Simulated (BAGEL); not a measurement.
# A workflow on BNH3OF (SMILES NB(O)F)

We compute the energy (HF/6-31G*), then a single-point energy (NEVPT2(2,2)/6-31G*), then the energy (CASPT2(2,2)/6-31G*) of BNH3OF. 

The calculation is run with BAGEL 1.2.2.

1 further run of the same task is left out (set aside as unsound or not needed).

### 1 Starting point

The species is BNH3OF (7 atoms), meant as a singlet with charge 0. SMILES: `NB(O)F`. The B2–O3 distance was set to 2.590 Å, away from the relaxed value. At this shape a bond of the SMILES string is far longer than usual.

Bond lengths: N1–B2 1.406 Å, B2–F4 1.337 Å, N1–H5 1.004 Å, N1–H6 1.003 Å, O3–H7 0.957 Å. Angles: N1–B2–F4 118.3°, B2–N1–H5 121.1°, B2–N1–H6 124.7°, H5–N1–H6 114.2°. A long bond or contact: B2–O3 2.590 Å.

### 2 The energy at HF/6-31G(d) (density fitting with svp-jkfit, spherical functions) (run 1)

input.json

```json
{ "bagel" : [

{
  "title" : "molecule",
  "basis" : "6-31gs.json",
  "df_basis" : "svp-jkfit",
  "angstrom" : false,
  "geometry" : [
    { "atom" : "N", "xyz" : [ -2.81963767,  2.33973417, -1.17599924 ] },
    { "atom" : "B", "xyz" : [ -1.74041508, -0.03962000, -1.66109194 ] },
    { "atom" : "O", "xyz" : [  2.09060401, -1.97344099,  0.69352949 ] },
    { "atom" : "F", "xyz" : [ -2.74971781, -1.46163891, -3.48940197 ] },
    { "atom" : "H", "xyz" : [ -4.30987570,  2.96013125, -2.17301875 ] },
    { "atom" : "H", "xyz" : [ -2.21171278,  3.55085964,  0.14794288 ] },
    { "atom" : "H", "xyz" : [  2.78299966, -0.92445402,  1.99498387 ] }
  ]
},
{
  "title" : "hf"
},
{
  "title" : "print",
  "file" : "orbitals.molden",
  "orbitals" : true
}

]}
```

The basis set 6-31G* is read from a file made from the Basis Set Exchange's data (not shown).

The run is started by

```
$ BAGEL_NUM_THREADS=1 BAGEL input.json > input.out
```

The program printed:

```text
* using 1 threads per process

  ===============================================================
  ===============================================================

  *** Geometry ***

  { "atom" : "N", "xyz" : [     -2.819638,      2.339734,     -1.175999 ] },
  { "atom" : "B", "xyz" : [     -1.740415,     -0.039620,     -1.661092 ] },
  { "atom" : "O", "xyz" : [      2.090604,     -1.973441,      0.693529 ] },
  { "atom" : "F", "xyz" : [     -2.749718,     -1.461639,     -3.489402 ] },
  { "atom" : "H", "xyz" : [     -4.309876,      2.960131,     -2.173019 ] },
  { "atom" : "H", "xyz" : [     -2.211713,      3.550860,      0.147943 ] },
  { "atom" : "H", "xyz" : [      2.783000,     -0.924454,      1.994984 ] },

  Number of auxiliary basis functions:      360

  Since a DF basis is specified, we compute 2- and 3-index integrals:
    o Being stored without compression. Storage requirement is 0.011 GB

  Number of basis functions:       62
  Number of electrons      :       32

    * METHOD: MOLECULE                             0.11

  *** RHF ***

  === Nuclear Repulsion ===
    95.9703621805

      * DIIS with orbital gradients will be used.

  === RHF iteration (6-31gs.json) ===
      0       -254.67959406          0.03527808           0.02
      1       -254.70757665          0.03543065           0.02
      2       -255.08450399          0.00549710           0.02
      3       -255.09460629          0.00172246           0.02
      4       -255.09598967          0.00052416           0.02
      5       -255.09618607          0.00022474           0.02
      6       -255.09622587          0.00009159           0.02
      7       -255.09623317          0.00003462           0.02
      8       -255.09623390          0.00000978           0.02
      9       -255.09623395          0.00000433           0.02
     10       -255.09623397          0.00000203           0.02
     11       -255.09623397          0.00000081           0.02
     12       -255.09623397          0.00000033           0.02
     13       -255.09623397          0.00000017           0.02
     14       -255.09623397          0.00000006           0.02
     15       -255.09623397          0.00000002           0.02
     16       -255.09623397          0.00000001           0.02
     17       -255.09623397          0.00000000           0.02
    * SCF iteration converged.

    * Permanent dipole moment:
           (    1.474715,    -2.036534,     0.097154) a.u.

    * METHOD: HF                                   0.50

    * METHOD: PRINT                                0.01

  ===============================================================
```

Run time: 0.77 s. Hardware: 1 thread of Arm Neoverse V1, shared host; peak memory 0.15 GiB.

### 3 A single-point energy at NEVPT2(2,2)/6-31G(d) (density fitting with svp-jkfit, spherical functions) (run 2)

input.json

```json
{ "bagel": [

{
  "title": "molecule",
  "basis": "6-31gs.json",
  "df_basis": "svp-jkfit",
  "angstrom": false,
  "geometry": [
    { "atom": "N", "xyz": [ -2.81963767,  2.33973417, -1.17599924 ] },
    { "atom": "B", "xyz": [ -1.74041508, -0.03962000, -1.66109194 ] },
    { "atom": "O", "xyz": [  2.09060401, -1.97344099,  0.69352949 ] },
    { "atom": "F", "xyz": [ -2.74971781, -1.46163891, -3.48940197 ] },
    { "atom": "H", "xyz": [ -4.30987570,  2.96013125, -2.17301875 ] },
    { "atom": "H", "xyz": [ -2.21171278,  3.55085964,  0.14794288 ] },
    { "atom": "H", "xyz": [  2.78299966, -0.92445402,  1.99498387 ] }
  ]
},
{ "title": "hf" },
{ "title": "casscf", "nstate": 1, "nact": 2, "nclosed": 15, "active": [16, 17], "maxiter": 200, "natocc": true },
{ "title": "nevpt2", "nstate": 1, "nact": 2, "nclosed": 15, "active": [16, 17], "maxiter": 200, "natocc": true, "ncore": 4 },
{ "title": "print", "file": "orbitals.molden", "orbitals": true }

]}
```

The basis set 6-31G* is read from a file made from the Basis Set Exchange's data (not shown).

The run is started by

```
$ BAGEL_NUM_THREADS=1 BAGEL input.json > input.out
```

The program printed:

```text
* using 1 threads per process

  ===============================================================
  ===============================================================

  *** Geometry ***

  { "atom" : "N", "xyz" : [     -2.819638,      2.339734,     -1.175999 ] },
  { "atom" : "B", "xyz" : [     -1.740415,     -0.039620,     -1.661092 ] },
  { "atom" : "O", "xyz" : [      2.090604,     -1.973441,      0.693529 ] },
  { "atom" : "F", "xyz" : [     -2.749718,     -1.461639,     -3.489402 ] },
  { "atom" : "H", "xyz" : [     -4.309876,      2.960131,     -2.173019 ] },
  { "atom" : "H", "xyz" : [     -2.211713,      3.550860,      0.147943 ] },
  { "atom" : "H", "xyz" : [      2.783000,     -0.924454,      1.994984 ] },

  Number of auxiliary basis functions:      360

[... 21 lines left out ...]
    * SCF iteration converged.
[... 1 line left out ...]
    * Permanent dipole moment:
[... 27 lines left out ...]
    * Second-order optimization converged. *
[... 1 line left out ...]
     guess   0:   closed 1.                   open ..

  === FCI iteration ===

      0  0      -255.07667003     1.06e-01      0.00
      1  0      -255.15552996     3.74e-02      0.00
      2  0 *    -255.17127408     5.81e-16      0.00

     * ci vector, state   0, <S^2> = 0.0000
       2.     0.9085134501
       .2    -0.4178556102

    * METHOD: CASSCF                               2.06

    * freezing 4 orbitals

  === DF-NEVPT2 calculation ===

    * 3-index integral transformation done
    * assembly done

      NEVPT2 correlation energy:   -0.5424212943      0.09

          (+0)     -0.4543956660
          (+0)'    -0.0219639349
          (+1)     -0.0180175965
          (+1)'    -0.0000000000
          (+2)     -0.0004068865
          (-1)     -0.0460762341
          (-1)'     0.0000000000
          (-2)     -0.0015609764

      NEVPT2 total energy:       -255.7136953757

    * METHOD: NEVPT2                               0.14

    * METHOD: PRINT                                0.01

  ===============================================================
```

Wall time 3 s (1 thread of Arm Neoverse V1, shared host); peak memory 0.15 GiB.

### 4 A single-point energy at CASPT2(2,2)/6-31G(d) (density fitting with svp-jkfit, spherical functions) (run 3)

calc.json

```json
{ "bagel" : [

{
  "title" : "molecule",
  "basis" : "6-31gs.json",
  "df_basis" : "svp-jkfit",
  "angstrom" : "false",
  "geometry" : [
    { "atom" : "N", "xyz" : [    -2.81963767,     2.33973417,    -1.17599924 ] },
    { "atom" : "B", "xyz" : [    -1.74041508,    -0.03962000,    -1.66109194 ] },
    { "atom" : "O", "xyz" : [     2.09060401,    -1.97344099,     0.69352949 ] },
    { "atom" : "F", "xyz" : [    -2.74971781,    -1.46163891,    -3.48940197 ] },
    { "atom" : "H", "xyz" : [    -4.30987570,     2.96013125,    -2.17301875 ] },
    { "atom" : "H", "xyz" : [    -2.21171278,     3.55085964,     0.14794288 ] },
    { "atom" : "H", "xyz" : [     2.78299966,    -0.92445402,     1.99498387 ] }
  ]
},

{ "title" : "hf", "charge" : 0 },

{ "title" : "casscf", "nstate" : 1, "nact" : 2, "nclosed" : 15, "charge" : 0, "active" : [16, 17], "maxiter" : 200, "natocc" : "true" },

{ "title" : "print", "file" : "orbitals.molden", "orbitals" : "true" },

{ "title" : "smith", "method" : "caspt2", "ms" : "true", "xms" : "true", "sssr" : "true", "shift" : 0.2, "shift_imag" : "true", "ncore" : 4 }

]}
```

The basis set 6-31G* is read from a file made from the Basis Set Exchange's data (not shown).

The run is started by

```
$ BAGEL_NUM_THREADS=1 BAGEL calc.json > calc.out
```

The program printed:

```text
* using 1 threads per process

  ===============================================================
  ===============================================================

  *** Geometry ***

  { "atom" : "N", "xyz" : [     -2.819638,      2.339734,     -1.175999 ] },
  { "atom" : "B", "xyz" : [     -1.740415,     -0.039620,     -1.661092 ] },
  { "atom" : "O", "xyz" : [      2.090604,     -1.973441,      0.693529 ] },
  { "atom" : "F", "xyz" : [     -2.749718,     -1.461639,     -3.489402 ] },
  { "atom" : "H", "xyz" : [     -4.309876,      2.960131,     -2.173019 ] },
  { "atom" : "H", "xyz" : [     -2.211713,      3.550860,      0.147943 ] },
  { "atom" : "H", "xyz" : [      2.783000,     -0.924454,      1.994984 ] },

  Number of auxiliary basis functions:      360

[... 21 lines left out ...]
    * SCF iteration converged.
[... 1 line left out ...]
    * Permanent dipole moment:
[... 27 lines left out ...]
    * Second-order optimization converged. *
[... 9 lines left out ...]
     * ci vector, state   0, <S^2> = 0.0000
[... 16 lines left out ...]
    * Zeroth order energy : state  0       -0.5103021381
[... 4 lines left out ...]
       #      aibj      arbs      arbi      airj      risj      airs      arst      rist         Etot      error   time
[... 2 lines left out ...]
       0  -0.45334  -0.00192  -0.04861  -0.01962  -0.00058  -0.02224  -0.00000  -0.00000   -0.5463078  0.0010185   0.06
       1  -0.45338  -0.00192  -0.04870  -0.01967  -0.00059  -0.02238  -0.00000  -0.00000   -0.5466398  0.0000851   0.05
       2  -0.45338  -0.00192  -0.04870  -0.01967  -0.00059  -0.02238  -0.00000  -0.00000   -0.5466429  0.0000097   0.05
       3  -0.45338  -0.00192  -0.04870  -0.01967  -0.00059  -0.02238  -0.00000  -0.00000   -0.5466429  0.0000014   0.05
       4  -0.45338  -0.00192  -0.04870  -0.01967  -0.00059  -0.02238  -0.00000  -0.00000   -0.5466429  0.0000002   0.05

      ------------------------------------------------------------------------------------------------------------------

    * CASPT2 energy : state  0     -255.7199453262
        w/o shift correction       -255.7179169704
        reference weight              0.8674790892

    * METHOD: SMITH                                0.36

  ===============================================================
```

Wall time 3.3 s (1 thread of Arm Neoverse V1, shared host); peak memory 0.15 GiB.

### 5 Outcome

```
                               quantity          value
         run 1, HF/6-31G*: total energy  -255.09623 Eh
        run 1, HF/6-31G*: dipole moment         6.40 D
          run 1, HF/6-31G*: HOMO energy       -9.54 eV
          run 1, HF/6-31G*: LUMO energy        1.24 eV
        run 1, HF/6-31G*: HOMO–LUMO gap       10.78 eV
run 2, NEVPT2(2,2)/6-31G*: total energy  -255.71370 Eh
run 3, CASPT2(2,2)/6-31G*: total energy  -255.71995 Eh
```
